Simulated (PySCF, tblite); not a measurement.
# C2H7Ge2NO: geometry, infrared bands and NMR shifts

What infrared bands and NMR shifts should C2H7Ge2NO (`N#[C][GeH2][CH2][O][GeH3]`) show?

Computed with tblite 0.8.0 and PySCF 2.14.0, with density-fitted response routines of our own, on a single molecule in the gas phase. Atoms are numbered from 0 throughout.

### Step 1. The molecule as given

13 atoms, charge 0, multiplicity 1; geometry from: force field or distance geometry start.

Bonds of the start (Å): N0–C1 1.16, C1–Ge2 1.89, Ge2–C3 1.92, C3–O4 1.35, O4–Ge5 1.75, Ge2–H6 1.55, Ge2–H7 1.55, C3–H8 1.12, C3–H9 1.13, Ge5–H10 1.55, Ge5–H11 1.55, Ge5–H12 1.57.

### Step 2. Geometry optimisation with GFN2-xTB

What the job is given:

```
{"job": {"kind": "relax", "xc": "GFN2-xTB", "basis": "xTB"}, "charge": 0, "multiplicity": 1}
N     -1.437100     1.939000     1.542800
C     -1.478100     1.066800     0.785900
Ge    -1.511300    -0.363200    -0.444500
C      0.137000    -1.338500    -0.386400
O      1.256600    -0.658700    -0.711000
Ge     1.676500     0.760100     0.219100
H     -1.728600     0.215100    -1.865500
H     -2.688800    -1.319400    -0.119200
H      0.153800    -1.864700     0.599900
H      0.024800    -2.160900    -1.146700
H      0.796800     1.984400    -0.132000
H      1.651400     0.529800     1.753700
H      3.142600     1.210600    -0.113800
```

Command:

```sh
> OMP_NUM_THREADS=1 python probes_run.py task.json out
```

This one command runs all jobs of the session in turn.

The log of the run:

```text
step      E/eV     max force
  0    -506.57951    2.404
  1    -506.71380    4.416
  2    -506.77721    2.623
  3    -506.87123    0.560
  4    -506.89369    0.426
  5    -506.91474    0.591
  6    -506.93421    0.414
  7    -506.95017    0.382
  8    -506.96359    0.327
  9    -506.97540    0.368
 10    -506.98548    0.247
 11    -506.99114    0.176
 12    -506.99415    0.168
 13    -506.99722    0.151
 14    -507.00103    0.191
 15    -507.00530    0.190
 16    -507.00904    0.134
 17    -507.01166    0.120
 18    -507.01382    0.125
 19    -507.01624    0.155
 20    -507.01844    0.133
 21    -507.02016    0.101
 22    -507.02169    0.096
 23    -507.02324    0.115
 24    -507.02486    0.134
 25    -507.02644    0.096
 26    -507.02778    0.104
 27    -507.02893    0.099
 28    -507.03001    0.105
 29    -507.03086    0.096
 30    -507.03143    0.063
 31    -507.03186    0.054
 32    -507.03227    0.058
 33    -507.03270    0.081
 34    -507.03305    0.063
 35    -507.03322    0.032
 36    -507.03330    0.026
 37    -507.03337    0.035
 38    -507.03347    0.046
 39    -507.03358    0.040
 40    -507.03367    0.021
 41    -507.03373    0.022
 42    -507.03379    0.030
 43    -507.03389    0.050
 44    -507.03409    0.065
 45    -507.03438    0.062
 46    -507.03466    0.043
 47    -507.03485    0.038
 48    -507.03500    0.043
 49    -507.03522    0.044
 50    -507.03560    0.073
 51    -507.03615    0.080
 52    -507.03668    0.057
 53    -507.03700    0.052
 54    -507.03719    0.039
 55    -507.03737    0.041
 56    -507.03753    0.032
 57    -507.03764    0.033
 58    -507.03772    0.033
 59    -507.03782    0.029
 60    -507.03796    0.037
 61    -507.03811    0.041
 62    -507.03821    0.031
 63    -507.03828    0.029
 64    -507.03836    0.028
 65    -507.03850    0.048
 66    -507.03869    0.061
 67    -507.03885    0.047
 68    -507.03893    0.037
 69    -507.03898    0.015
 70    -507.03902    0.018
 71    -507.03908    0.044
 72    -507.03918    0.046
 73    -507.03926    0.030
 74    -507.03931    0.017
 75    -507.03933    0.015
 76    -507.03936    0.019
 77    -507.03940    0.022
 78    -507.03945    0.020
 79    -507.03949    0.016
 80    -507.03952    0.017
 81    -507.03955    0.021
 82    -507.03961    0.026
 83    -507.03969    0.035
 84    -507.03977    0.028
 85    -507.03981    0.011
 86    -507.03982    0.008
```

Step by step: (not every step is listed)

```
step  energy from step 0 (eV)  largest force (eV/Å)
   0                   0.0000                2.4035
   1                  -0.1343                4.4158
   2                  -0.1977                2.6233
   3                  -0.2917                0.5602
   4                  -0.3142                0.4263
   5                  -0.3352                0.5915
   6                  -0.3547                0.4141
   7                  -0.3707                0.3824
   8                  -0.3841                0.3269
  15                  -0.4258                0.1898
  22                  -0.4422                0.0960
  29                  -0.4513                0.0958
  36                  -0.4538                0.0260
  43                  -0.4544                0.0497
  50                  -0.4561                0.0734
  57                  -0.4581                0.0333
  64                  -0.4588                0.0282
  71                  -0.4596                0.0443
  78                  -0.4599                0.0202
  81                  -0.4600                0.0206
  82                  -0.4601                0.0261
  83                  -0.4602                0.0351
  84                  -0.4603                0.0279
  85                  -0.4603                0.0112
  86                  -0.4603                0.0081
```

Distances of close pairs at the start and the end, largest changes first:

```
   bond  before (Å)  after (Å)  change (Å)
Ge5–H12       1.569      1.488      -0.081
 Ge2–C3       1.916      1.993      +0.077
Ge5–H11       1.552      1.501      -0.051
  C3–O4       1.349      1.400      +0.051
 Ge2–H7       1.551      1.503      -0.048
 Ge2–H6       1.549      1.503      -0.047
Ge5–H10       1.548      1.504      -0.044
 C1–Ge2       1.887      1.917      +0.031
```

The final coordinates are the input of the step that follows.

### Step 3. Vibrational analysis with GFN2-xTB

What the job is given:

```
{"job": {"kind": "ir", "xc": "GFN2-xTB", "basis": "xTB"}, "charge": 0, "multiplicity": 1}
N     -1.656292     1.644307     1.788198
C     -1.663127     0.910639     0.908342
Ge    -1.565063    -0.348487    -0.534377
C      0.133499    -1.367557    -0.312462
O      1.320972    -0.654345    -0.515477
Ge     1.799355     0.881675     0.186112
H     -1.669380     0.469228    -1.790672
H     -2.771072    -1.234296    -0.394463
H      0.114606    -1.811470     0.693593
H      0.134182    -2.200150    -1.027300
H      0.916057     1.970133    -0.359619
H      1.711882     0.812082     1.682681
H      3.189992     0.928726    -0.342285
```

The log of the run:

```text
mode    cm-1     km/mol
  1      43.4      5.84
  2      47.0      3.45
  3      89.3      2.32
  4     126.3      3.29
  5     174.3      1.32
  6     242.3      9.97
  7     259.3      5.10
  8     317.7      2.97
  9     408.9     16.07
 10     471.9     17.39
 11     481.5    160.84
 12     561.6     63.36
 13     567.1     43.52
 14     603.5     60.84
 15     631.4    267.63
 16     655.0     36.31
 17     747.4    259.21
 18     779.3     40.81
 19     789.8     74.63
 20     800.5    207.44
 21     819.1    176.76
 22    1060.7    133.04
 23    1204.6     18.73
 24    1260.4     11.74
 25    1446.4      0.77
 26    1928.7    101.90
 27    1951.7    185.98
 28    1995.7    385.00
 29    2019.1    551.75
 30    2098.0    386.05
 31    2328.2     37.91
 32    2835.2     46.80
 33    2885.7     39.04
```

Which atoms move in the most intense modes:

```
cm⁻¹  km/mol                         atoms
 631   267.6                       H6 50 %
 747   259.2  H12 44 %, H11 28 %, H10 21 %
 800   207.4    H6 39 %, H7 39 %, H12 10 %
 819   176.8            H10 51 %, H11 39 %
1952   186.0              H6 52 %, H7 47 %
1996   385.0            H11 65 %, H10 28 %
2019   551.8              H7 48 %, H6 46 %
2098   386.1                      H12 91 %
```

### Step 4. Nuclear shieldings: PBE0/pcSseg-1

Same as in step 3 but for these lines:

```diff
@@ -1,2 +1,2 @@
-{"job": {"kind": "ir", "xc": "GFN2-xTB", "basis": "xTB"}, "charge": 0, "multiplicity": 1}
+{"job": {"kind": "nmr", "xc": "PBE0", "basis": "pcSseg-1"}, "charge": 0, "multiplicity": 1}
 N     -1.656292     1.644307     1.788198
```

Method: GIAO PBE0/pcSseg-1 NMR shielding, non-relativistic, gas phase.

The log of the run:

```text
coarse grid: 52800 points
cycle   1  E = -4362.9522545917  dE = -7.303e-01  |g| = 1.413e+00  |ddm| = 3.505e+00
cycle   2  E = -4362.5251834400  dE =  4.271e-01  |g| = 1.993e+00  |ddm| = 2.047e+00
cycle   3  E = -4363.0984748239  dE = -5.733e-01  |g| = 4.828e-01  |ddm| = 1.657e+00
cycle   4  E = -4363.1404828676  dE = -4.201e-02  |g| = 1.469e-01  |ddm| = 3.303e-01
cycle   5  E = -4363.1427223097  dE = -2.239e-03  |g| = 9.139e-02  |ddm| = 1.233e-01
cycle   6  E = -4363.1443863140  dE = -1.664e-03  |g| = 7.401e-03  |ddm| = 5.809e-02
cycle   7  E = -4363.1443934021  dE = -7.088e-06  |g| = 1.884e-03  |ddm| = 6.658e-03
final grid: 108296 points
cycle   8  E = -4363.1443393012  dE =  1.963e-07  |g| = 2.274e-03  |ddm| = 3.512e-03
cycle   9  E = -4363.1443387138  dE =  5.875e-07  |g| = 2.927e-03  |ddm| = 3.541e-03
cycle  10  E = -4363.1443401994  dE = -1.486e-06  |g| = 2.034e-04  |ddm| = 1.932e-03
cycle  11  E = -4363.1443402067  dE = -7.276e-09  |g| = 9.346e-05  |ddm| = 1.743e-04
cycle  12  E = -4363.1443402085  dE = -1.761e-09  |g| = 1.347e-05  |ddm| = 5.348e-05
cycle  13  E = -4363.1443402085  dE = -3.274e-11  |g| = 3.327e-06  |ddm| = 9.434e-06
converged SCF energy = -4363.1443402085

GIAO shielding tensors (ppm)
atom      isotropic    diamagn.    paramagn.     s11        s22        s33       span
  0 N     -104.168     338.106    -442.274   -307.740   -295.600    290.835    598.574
  1 C       61.849     265.147    -203.298    -55.260    -49.389    290.195    345.454
  2 Ge    1552.555    2755.946   -1203.391   1466.028   1562.245   1629.392    163.364
  3 C      123.599     244.874    -121.274     85.565    107.440    177.793     92.228
  4 O      346.557     401.720     -55.164    264.495    369.158    406.018    141.523
  5 Ge    1397.091    2758.457   -1361.366   1277.935   1312.850   1600.488    322.552
  6 H       27.251      28.514      -1.263     21.335     22.105     38.315     16.980
  7 H       27.588      27.625      -0.037     20.819     22.284     39.662     18.843
  8 H       27.014      29.821      -2.807     21.295     27.368     32.378     11.083
  9 H       26.999      28.579      -1.580     21.049     27.162     32.786     11.738
 10 H       26.384      30.961      -4.577     19.644     23.765     35.745     16.101
 11 H       26.494      30.608      -4.114     20.525     22.298     36.658     16.133
 12 H       27.035      29.375      -2.340     19.765     22.432     38.907     19.142
```

It took 35 s on 1 thread of Arm Neoverse V1, shared host; peak memory 0.88 GiB.

The references, computed at this level on geometries of the same kind, shield at (ppm): 1H TMS 31.72, 13C TMS 186.9, 15N NH3 267.7, 17O H2O 336.1, 73Ge GeMe4 1331. Their shielding less the atom's gives the shift. The references are single molecules in the gas phase, so shifts against H2O, NH3, PH3, H3PO4 or CFCl3 are not on the usual liquid scales and can be off by tens of ppm. Atoms listed in one row are averaged.

```
        atoms                                environment  σ (ppm)  δ (ppm)
           C1                             nitrile carbon     61.8    125.1
           C3                 sp3 CH2 bonded to Ge and O    123.6     63.3
H10, H11, H12        hydrogen on a germanium bonded to O    26.64     5.08
       H8, H9  hydrogen on an sp3 CH2 bonded to Ge and O    27.01     4.71
       H6, H7      hydrogen on a germanium bonded to 2 C    27.42     4.30
           N0                           nitrile nitrogen   -104.2    371.9
          Ge5                 germanium bonded to O, 3 H     1397      -66
          Ge2               germanium bonded to 2 C, 2 H     1553     -222
           O4                     oxygen bonded to C, Ge    346.6    -10.5
```

Charges from the same density, by scheme (e):

```
atoms  Mulliken    IAO  Hirshfeld  ESP fit
   N0     -0.23  -0.20      -0.20    -0.40
   C1     -0.19  -0.14      -0.04     0.17
  Ge2      0.42   0.60       0.38     0.32
   C3     -0.10  -0.27      -0.07    -0.02
   O4     -0.71  -0.60      -0.24    -0.43
  Ge5      0.51   0.73       0.39     0.45
```

Mayer bond orders: N0–C1 2.95, C1–Ge2 0.77, Ge2–C3 0.97, C3–O4 0.91, O4–Ge5 0.78.

### Step 5. Summary of results

```
                                                              quantity                  value
                             strongest single infrared mode (GFN2-xTB)  2019 cm⁻¹, 552 km/mol
                                          zero-point energy (GFN2-xTB)          46.6 kcal/mol
                                13C shifts against TMS (PBE0/pcSseg-1)        125.1, 63.3 ppm
1H shifts against TMS (PBE0/pcSseg-1, means over atoms taken as alike)   5.08, 4.71, 4.30 ppm
                                15N shifts against NH3 (PBE0/pcSseg-1)              371.9 ppm
                             73Ge shifts against GeMe4 (PBE0/pcSseg-1)          -66, -222 ppm
                                17O shifts against H2O (PBE0/pcSseg-1)              -10.5 ppm
```

**Reading.** Over 86 steps the energy fell by 0.460 eV; of the close pairs, Ge5–H12 changed most, 1.569 to 1.488 Å. No mode is imaginary among the 33: a minimum at this level. The strongest single mode, at 2019 cm⁻¹, moves mainly H7 and H6. GFN2-xTB is a fitted tight-binding method: band positions and strengths are rough. Its intensities can rank the bands wrongly. C1 (nitrile carbon) lies farthest downfield among carbon, at 125.1 ppm; C≡N carbons fall here, among the sp2 signals but without a proton. At PBE0/pcSseg-1: Shielding is most anisotropic at N0 (span 599 ppm, paramagnetic term -442 ppm). Spin-orbit coupling is left out, which matters for shieldings and couplings at and beside the heavy atoms.
